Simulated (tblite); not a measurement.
# CH2BClFN (SMILES C=NB(F)Cl): GFN1-xTB

What is the energy difference between two shapes of CH2BClFN at GFN1-xTB? 

The results are computed with tblite 0.8.0.

34 further runs of the same task are left out: 34 set aside as unsound or not needed.

## 1. Starting point

CH2BClFN has 7 atoms, charge 0, and is taken as a singlet. SMILES: `C=NB(F)Cl`. The shape was relaxed beforehand at GFN1-xTB. This is one conformer, not always the lowest.

Bond lengths: C1–N2 1.251 Å, N2–B3 1.394 Å, B3–F4 1.340 Å, B3–Cl5 1.746 Å, C1–H6 1.090 Å, C1–H7 1.094 Å. Angles: C1–N2–B3 147.4°, N2–B3–F4 118.4°, N2–B3–Cl5 121.8°, F4–B3–Cl5 118.9°, N2–C1–H6 121.0°, N2–C1–H7 123.6°, H6–C1–H7 115.4°.

## 2. The harmonic vibrations at GFN1-xTB

Contents of input.xyz:

```xyz
7

C     -1.287349    -0.304968     0.008821
N     -0.220694     0.348163     0.000069
B      1.171104     0.325142     0.073648
F      1.752422     0.599209     1.249014
Cl     2.166811     0.231425    -1.357400
H     -2.248574     0.189620    -0.129347
H     -1.333720    -1.388612     0.155194
```

Contents of job.py:

```python
import json
import numpy as np
from tblite.interface import Calculator
from tblite.interface import symbols_to_numbers
from ase.data import atomic_masses

symbols = list(map(str, np.loadtxt("input.xyz", skiprows=2, usecols=0, dtype=str, ndmin=1)))
numbers = np.array(symbols_to_numbers(symbols))
positions = np.loadtxt("input.xyz", skiprows=2, usecols=(1, 2, 3), ndmin=2) / 0.5291772

calc = Calculator("GFN1-xTB", numbers, positions, charge=0, uhf=0)
calc.set("verbosity", 0)
calc.set("accuracy", 0.01)
result = calc.singlepoint()
h = 0.005  # bohr
n = positions.size
H, D = np.zeros((n, n)), np.zeros((n, 3))
for a in range(n):
    g, d = [], []
    for sign in (1, -1):
        x = positions.ravel().copy()
        x[a] += sign * h
        calc.update(x.reshape(-1, 3))
        y = calc.singlepoint()
        g.append(y.get('gradient').ravel())
        d.append(y.get('dipole'))
    H[a], D[a] = (g[0] - g[1]) / (2 * h), (d[0] - d[1]) / (2 * h)
mass = np.repeat(atomic_masses[numbers], 3)
H = (H + H.T) / 2 / np.sqrt(np.outer(mass, mass))
# project out translations and rotations
com = positions - atomic_masses[numbers] @ positions / atomic_masses[numbers].sum()
T = [np.tile(v, len(numbers)) for v in np.eye(3)] + [np.cross(com, v).ravel() for v in np.eye(3)]
U, sv, _ = np.linalg.svd((np.array(T) * np.sqrt(mass)).T)
Q = U[:, (sv > 1e-3 * sv.max()).sum():]
w, V = np.linalg.eigh(Q.T @ H @ Q)
freq = np.sign(w) * np.sqrt(np.abs(w)) * 5140.487
inten = (((Q @ V).T / np.sqrt(mass)) @ D) ** 2
inten = inten.sum(axis=1) * 974.88
print(f"E = {result.get('energy'):.8f} Eh, max gradient {np.abs(result.get('gradient')).max():.2e} Eh/bohr")
print("mode   frequency/cm^-1   IR/(km/mol)")
for i, (v, s) in enumerate(zip(freq, inten), 1):
    print(f"{i:4d} {v:14.2f} {s:14.3f}")
zpe = freq[freq > 0].sum() / 2 / 219474.63
print(f"imaginary modes: {(freq < -10).sum()}, zero-point energy {zpe:.6f} Eh = {zpe * 2625.4996:.4f} kJ/mol")
out = {k: np.asarray(result.get(k)).tolist() for k in ("energy", "gradient", "charges", "dipole", "orbital-energies", "orbital-occupations")}
out.update(symbols=symbols, positions=(positions * 0.529177210903).tolist(), frequencies=freq.tolist(), intensities=inten.tolist(), zpe=zpe)
json.dump(out, open("results.json", "w"))
```

Run with:

```console
$ python job.py
```

The log of the run:

```text
E = -17.24168601 Eh, max gradient 1.07e-05 Eh/bohr
mode   frequency/cm^-1   IR/(km/mol)
   1         109.28          2.487
   2         150.76         20.671
   3         292.47          9.513
   4         347.76         17.839
   5         452.95         84.976
   6         550.10          2.626
   7         641.99         25.114
   8         964.11          4.044
   9        1083.10        517.755
  10        1146.07         32.758
  11        1233.19        411.571
  12        1456.86         33.001
  13        1829.46        177.587
  14        2972.06         38.720
  15        3038.07         20.119
imaginary modes: 0, zero-point energy 0.037062 Eh = 97.3057 kJ/mol
```

Run time: 0.33 s. Hardware: 1 thread of Intel Xeon at 2.70GHz, shared host.

## 3. The distorted shape: energy and forces at GFN1-xTB

Contents of xtb_job.py:

```python
import json
import numpy as np
from tblite.interface import Calculator

symbols = ["C", "N", "B", "F", "Cl", "H", "H"]
numbers = np.array([6, 7, 5, 9, 17, 1, 1])
positions = np.array([
    [-1.943497, -0.556477, 0.012575],
    [-0.765717, -0.188887, 0.119395],
    [1.188100, 0.364450, 0.106690],
    [1.800730, 0.752220, 1.223610],
    [2.080580, 0.336430, -1.387460],
    [-2.740257, 0.154653, -0.197425],
    [-2.225047, -1.600197, 0.139555],
]) / 0.52917721  # angstrom to bohr

xtb = Calculator("GFN1-xTB", numbers, positions, charge=0, uhf=0)
xtb.set("accuracy", 0.1)
xtb.add("spin-polarization", 1.0)
sp = xtb.singlepoint()

print(f"total energy: {sp.get('energy') * 2625.4996:.8f} kJ/mol")
eps = np.atleast_2d(sp.get("orbital-energies")) * 27.211386
occ = np.atleast_2d(sp.get("orbital-occupations"))
filled = occ.sum(axis=0) if eps.shape[0] == 1 else occ[0]
homo = np.nonzero(filled > 0.5)[0].max()
print(f"HOMO {eps[0, homo]:.4f} eV")
if homo + 1 < eps.shape[1]:
    print(f"LUMO {eps[0, homo + 1]:.4f} eV, gap {eps[0, homo + 1] - eps[0, homo]:.4f} eV")
mu = sp.get("dipole") * 2.541746
print(f"Dipole moment: {np.linalg.norm(mu):.4f} D, components " + " ".join(f"{c:.4f}" for c in mu))
q = sp.get("charges")
g = sp.get("gradient")
print("atom     charge      dE/dx        dE/dy        dE/dz   (Eh/bohr)")
for i, s in enumerate(symbols):
    print(f"{s:<2}{i + 1:<3} {q[i]:9.4f} {g[i, 0]:12.7f} {g[i, 1]:12.7f} {g[i, 2]:12.7f}")
print(f"gradient norm {np.linalg.norm(g):.6f} Eh/bohr")
out = {k: np.asarray(sp.get(k)).tolist() for k in ("energy", "gradient", "charges", "dipole", "orbital-energies", "orbital-occupations")}
out.update(symbols=symbols, positions=(positions * 0.529177210903).tolist())
json.dump(out, open("results.json", "w"))
```

Run with:

```console
$ python xtb_job.py
```

The log of the run:

```text
------------------------------------------------------------
  cycle        total energy    energy error   density error
------------------------------------------------------------
      1     -16.82933167668  -1.6942385E+01   4.7369828E-01
      2     -17.10634274130  -2.7701106E-01   2.5280093E-01
      3     -17.11665034332  -1.0307602E-02   1.4285600E-01
      4     -17.09788804104   1.8762302E-02   8.1246335E-02
      5     -17.12349529186  -2.5607251E-02   1.7434171E-02
      6     -17.12476779939  -1.2725075E-03   7.4621344E-03
      7     -17.12495314222  -1.8534283E-04   3.4487191E-03
      8     -17.12497494571  -2.1803497E-05   2.2258161E-03
      9     -17.12499395224  -1.9006533E-05   5.7919831E-04
     10     -17.12499527541  -1.3231653E-06   1.0779835E-04
     11     -17.12499531550  -4.0090224E-08   4.2853972E-05
     12     -17.12499532308  -7.5768476E-09   9.1246333E-07
------------------------------------------------------------

 total:                                   0.006 sec
total energy: -44961.66837074 kJ/mol
HOMO -9.7540 eV
LUMO -7.9749 eV, gap 1.7791 eV
Dipole moment: 0.7135 D, components 0.0829 -0.1290 -0.6969
atom     charge      dE/dx        dE/dy        dE/dz   (Eh/bohr)
C 1      0.1841   -0.0085271   -0.0017030   -0.0011130
N 2     -0.4612   -0.1062286   -0.0322619   -0.0006933
B 3      0.5676    0.0620272    0.0204108    0.0088826
F 4     -0.2424    0.0198781    0.0069990    0.0081739
Cl5     -0.0559    0.0182947    0.0019991   -0.0161000
H 6      0.0043    0.0081714   -0.0013259    0.0010356
H 7      0.0036    0.0063842    0.0058820   -0.0001859
gradient norm 0.134162 Eh/bohr
```

Wall time 0.17 s (1 thread of Intel Xeon at 2.70GHz, shared host).

## 4. Results

Level: GFN1-xTB.

```
                                 quantity         value
                first shape: total energy  -17.24169 Eh
               first shape: dipole moment        3.37 D
                 first shape: HOMO energy     -11.86 eV
                 first shape: LUMO energy      -8.32 eV
               first shape: HOMO–LUMO gap       3.54 eV
    first shape: largest force on an atom    0.001 eV/Å
  first shape: lowest harmonic wavenumber      109 cm⁻¹
 first shape: highest harmonic wavenumber     3038 cm⁻¹
           first shape: zero-point energy   97.3 kJ/mol
            distorted shape: total energy  -17.12500 Eh
           distorted shape: dipole moment        0.71 D
             distorted shape: HOMO energy      -9.75 eV
             distorted shape: LUMO energy      -7.97 eV
           distorted shape: HOMO–LUMO gap       1.78 eV
distorted shape: largest force on an atom    5.709 eV/Å
   energy change with the atoms displaced      3.175 eV
```

In words: With the atoms displaced the energy rises by 3.18 eV (306 kJ/mol). All 15 modes (first shape) are real, so the shape is a minimum at this level. Mulliken charges (first shape) run from -0.33 on N2 to +0.56 on B3.
